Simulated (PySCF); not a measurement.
**Pb³⁺: changing the method**

What do other methods print for Pb³⁺?

Method: method and basis as typed in the scripts; program: PySCF 2.14.0.

4 further runs of the same task are left out: 3 for a known fault of the program, 1 that didn't finish.

### Step 1. The atom

Pb³⁺: 1 atom, charge 3, spin multiplicity 2.

### Step 2. The run that the others are compared with

input.py reads:

```python
from pyscf import gto, scf

mol = gto.M(
    atom='Pb 0 0 0',
    basis='def2-tzvpp',
    ecp={'Pb': 'def2-tzvpp'},
    charge=3,
    spin=1,
    verbose=4,
)
mf = scf.ROHF(mol)
mf.kernel()
mf.dip_moment()
print('orbital energies (hartree):', mf.mo_energy[..., max(0, mol.nelec[1]-3):mol.nelec[0]+3].round(4))
```

On the command line:

```sh
python input.py
```

Log (excerpt; [...] marks lines left out):

```text
[lines on the frontier levels of each cycle are left out]
PySCF version 2.14.0

[INPUT] verbose = 4
[INPUT] num. atoms = 1
[INPUT] num. electrons = 19
[INPUT] charge = 3
[INPUT] spin (= nelec alpha-beta = 2S) = 1
[INPUT] symmetry False subgroup None
[INPUT] Mole.unit = angstrom
[INPUT] Symbol           X                Y                Z      unit          X                Y                Z       unit  Magmom
[INPUT]  1 Pb     0.000000000000   0.000000000000   0.000000000000 AA    0.000000000000   0.000000000000   0.000000000000 Bohr   0.0

nuclear repulsion = 0
number of shells = 16
number of NR pGTOs = 91
number of NR cGTOs = 50
basis = def2-tzvpp
ecp = {'Pb': 'def2-tzvpp'}

******** <class 'pyscf.scf.rohf.ROHF'> ********
method = ROHF
initial guess = minao
damping factor = 0
level_shift factor = 0
DIIS = <class 'pyscf.scf.diis.CDIIS'>
diis_start_cycle = 1
diis_space = 8
diis_damp = 0
SCF conv_tol = 1e-09
SCF conv_tol_grad = None
SCF max_cycles = 50
direct_scf = True
direct_scf_tol = 1e-13
num. doubly occ = 9  num. singly occ = 1
Set gradient conv threshold to 3.16228e-05
init E= -159.197023149202
cycle= 1 E= -189.918888331724  delta_E= -30.7  |g|= 1.35  |ddm|=  7.8
cycle= 2 E= -190.010103334435  delta_E= -0.0912  |g|= 0.199  |ddm|= 0.982
cycle= 3 E= -190.014214604606  delta_E= -0.00411  |g|= 0.0419  |ddm|= 0.282
cycle= 4 E= -190.014453802276  delta_E= -0.000239  |g|= 0.000901  |ddm|= 0.0372
cycle= 5 E= -190.014454018  delta_E= -2.16e-07  |g|= 2.03e-05  |ddm|= 0.00343
cycle= 6 E= -190.014454018147  delta_E= -1.48e-10  |g|= 1.12e-06  |ddm|= 7.48e-05
Extra cycle  E= -190.014454018148  delta_E= -4.83e-13  |g|= 1.68e-07  |ddm|= 2.26e-06
converged SCF energy = -190.014454018148

WARN: System has nonzero charge 3; the dipole moment is origin-dependent.
Location of origin: [0. 0. 0.]

Dipole moment(X, Y, Z, Debye):  0.00000,  0.00000,  0.00000
orbital energies (hartree): [-2.1082 -2.1082 -2.1082 -1.2881 -0.7701 -0.7701 -0.7701]
```

Run time: 0.84 s. Hardware: 1 thread, shared host.

In short: E(SCF) = -190.014454 Eh, 6 cycles.

### Step 3. Population analysis

Run 1 changes step after the SCF: none → analyze.

input.py, as its differences from that of step 2:

```diff
@@ -12,2 +12,3 @@
 mf.kernel()
+mf.mulliken_pop()
 mf.dip_moment()
```

On the command line:

```sh
python input.py
```

Log:

```text
[... 35 set-up lines left out, the same as in an earlier log ...]
init E= -159.197023149202
  HOMO = -1.16071711825088  LUMO = -0.518288310250049  gap/eV = 17.48138
cycle= 1 E= -189.918888331724  delta_E= -30.7  |g|= 1.35  |ddm|=  7.8
  HOMO = -1.24364936739655  LUMO = -0.74976487255413  gap/eV = 13.43928
cycle= 2 E= -190.010103334435  delta_E= -0.0912  |g|= 0.199  |ddm|= 0.982
  HOMO = -1.29939314756196  LUMO = -0.776424977705432  gap/eV = 14.23069
cycle= 3 E= -190.014214604606  delta_E= -0.00411  |g|= 0.0419  |ddm|= 0.282
  HOMO = -1.28808033530808  LUMO = -0.770224949149566  gap/eV = 14.09156
cycle= 4 E= -190.014453802276  delta_E= -0.000239  |g|= 0.000901  |ddm|= 0.0372
  HOMO = -1.28806826592199  LUMO = -0.77014701885122  gap/eV = 14.09335
cycle= 5 E= -190.014454018  delta_E= -2.16e-07  |g|= 2.03e-05  |ddm|= 0.00343
  HOMO = -1.28806528548832  LUMO = -0.770146574879206  gap/eV = 14.09329
cycle= 6 E= -190.014454018147  delta_E= -1.48e-10  |g|= 1.12e-06  |ddm|= 7.48e-05
  HOMO = -1.28806579122069  LUMO = -0.77014678539271  gap/eV = 14.09329
Extra cycle  E= -190.014454018148  delta_E= -4.83e-13  |g|= 1.68e-07  |ddm|= 2.26e-06
converged SCF energy = -190.014454018148
 ** Mulliken pop  **
pop of  0 Pb 5s           0.06216
pop of  0 Pb 6s          -0.56398
pop of  0 Pb 7s           1.71752
pop of  0 Pb 8s           0.79090
pop of  0 Pb 9s           0.85194
pop of  0 Pb 10s          0.14146
pop of  0 Pb 5px         -0.20300
pop of  0 Pb 5py         -0.20300
pop of  0 Pb 5pz         -0.20300
pop of  0 Pb 6px          2.18245
pop of  0 Pb 6py          2.18245
pop of  0 Pb 6pz          2.18245
pop of  0 Pb 7px          0.02155
pop of  0 Pb 7py          0.02155
pop of  0 Pb 7pz          0.02155
pop of  0 Pb 8px         -0.00113
pop of  0 Pb 8py         -0.00113
pop of  0 Pb 8pz         -0.00113
pop of  0 Pb 9px          0.00013
pop of  0 Pb 9py          0.00013
pop of  0 Pb 9pz          0.00013
pop of  0 Pb 5dxy         1.86145
pop of  0 Pb 5dyz         1.86145
pop of  0 Pb 5dz^2        1.86145
pop of  0 Pb 5dxz         1.86145
pop of  0 Pb 5dx2-y2      1.86145
pop of  0 Pb 6dxy         0.13869
pop of  0 Pb 6dyz         0.13869
pop of  0 Pb 6dz^2        0.13869
pop of  0 Pb 6dxz         0.13869
pop of  0 Pb 6dx2-y2      0.13869
pop of  0 Pb 7dxy        -0.00014
pop of  0 Pb 7dyz        -0.00014
pop of  0 Pb 7dz^2       -0.00014
pop of  0 Pb 7dxz        -0.00014
pop of  0 Pb 7dx2-y2     -0.00014
pop of  0 Pb 5f-3         0.00000
pop of  0 Pb 5f-2         0.00000
pop of  0 Pb 5f-1         0.00000
pop of  0 Pb 5f+0         0.00000
pop of  0 Pb 5f+1         0.00000
pop of  0 Pb 5f+2         0.00000
pop of  0 Pb 5f+3         0.00000
pop of  0 Pb 6f-3         0.00000
pop of  0 Pb 6f-2         0.00000
pop of  0 Pb 6f-1         0.00000
pop of  0 Pb 6f+0         0.00000
pop of  0 Pb 6f+1         0.00000
pop of  0 Pb 6f+2         0.00000
pop of  0 Pb 6f+3         0.00000
 ** Mulliken atomic charges  **
charge of    0Pb =      3.00000

WARN: System has nonzero charge 3; the dipole moment is origin-dependent.
Location of origin: [0. 0. 0.]

Dipole moment(X, Y, Z, Debye):  0.00000,  0.00000,  0.00000
orbital energies (hartree): [-2.1082 -2.1082 -2.1082 -1.2881 -0.7701 -0.7701 -0.7701]
```

Wall time 0.89 s (1 thread, shared host).

Result: E(SCF) = -190.014454 Eh (no change), 6 cycles.

### Step 4. MP2 (UHF)

Run 2 changes step after the SCF: none → mp2; SCF type: ROHF → UHF; frozen orbitals: none → 4.

input.py reads:

```python
from pyscf import gto, scf, mp

mol = gto.M(
    atom='Pb 0 0 0',
    basis='def2-tzvpp',
    ecp={'Pb': 'def2-tzvpp'},
    charge=3,
    spin=1,
    verbose=4,
)
mf = scf.UHF(mol)
mf.kernel()
mp.MP2(mf, frozen=4).kernel()
mf.dip_moment()
print('orbital energies (hartree):', [e[max(0, n-3):n+3].round(4) for e, n in zip(mf.mo_energy, mol.nelec)])
```

On the command line:

```sh
python input.py
```

Log:

```text
[... 19 set-up lines left out, the same as in an earlier log ...]
******** <class 'pyscf.scf.uhf.UHF'> ********
method = UHF
[... 12 set-up lines left out, the same as in an earlier log ...]
number electrons alpha = 10  beta = 9
[... 1 set-up line left out, the same as in an earlier log ...]
init E= -159.197023149202
[... the frontier-level lines of each cycle are left out ...]

cycle= 1 E= -189.918888331724  delta_E= -30.7  |g|= 0.961  |ddm|=  7.8
cycle= 2 E= -190.011026949813  delta_E= -0.0921  |g|= 0.142  |ddm|= 0.949
cycle= 3 E= -190.015019150991  delta_E= -0.00399  |g|= 0.0282  |ddm|= 0.24
cycle= 4 E= -190.015232262337  delta_E= -0.000213  |g|= 0.00209  |ddm|= 0.0355
cycle= 5 E= -190.015235592924  delta_E= -3.33e-06  |g|= 0.000134  |ddm|= 0.012
cycle= 6 E= -190.015235602179  delta_E= -9.26e-09  |g|= 1.37e-05  |ddm|= 0.000296
cycle= 7 E= -190.015235602329  delta_E= -1.49e-10  |g|= 9.71e-07  |ddm|= 7.22e-05
Extra cycle  E= -190.015235602329  delta_E= -4.26e-13  |g|= 2.48e-07  |ddm|= 2.71e-06
converged SCF energy = -190.015235602329  <S^2> = 0.75088522  2S+1 = 2.000885

******** <class 'pyscf.mp.ump2.UMP2'> ********
nocc = (np.int64(6), np.int64(5)), nmo = (46, 46)
frozen orbitals 4
E(UMP2) = -190.270339728016  E_corr = -0.255104125686805
E(SCS-UMP2) = -190.238426488608  E_corr = -0.22319088627875
E_corr(same-spin) = -0.0956931513985567
E_corr(oppo-spin) = -0.159410974288248

WARN: System has nonzero charge 3; the dipole moment is origin-dependent.
Location of origin: [0. 0. 0.]

Dipole moment(X, Y, Z, Debye): -0.00000,  0.00000, -0.00000
orbital energies (hartree): [array([-2.1165, -2.1165, -1.4989, -0.8071, -0.8071, -0.8071]), array([-2.1001, -2.1001, -2.1001, -1.0823, -0.7345, -0.7345])]
```

Wall time 1.1 s (1 thread, shared host).

This run: E(SCF) = -190.015236 Eh (-0.0213 eV from the base), 7 cycles, E(MP2) − E(SCF) = -0.25510 Eh, ⟨S²⟩ = 0.751.

(Continued in part 2 of 3.)
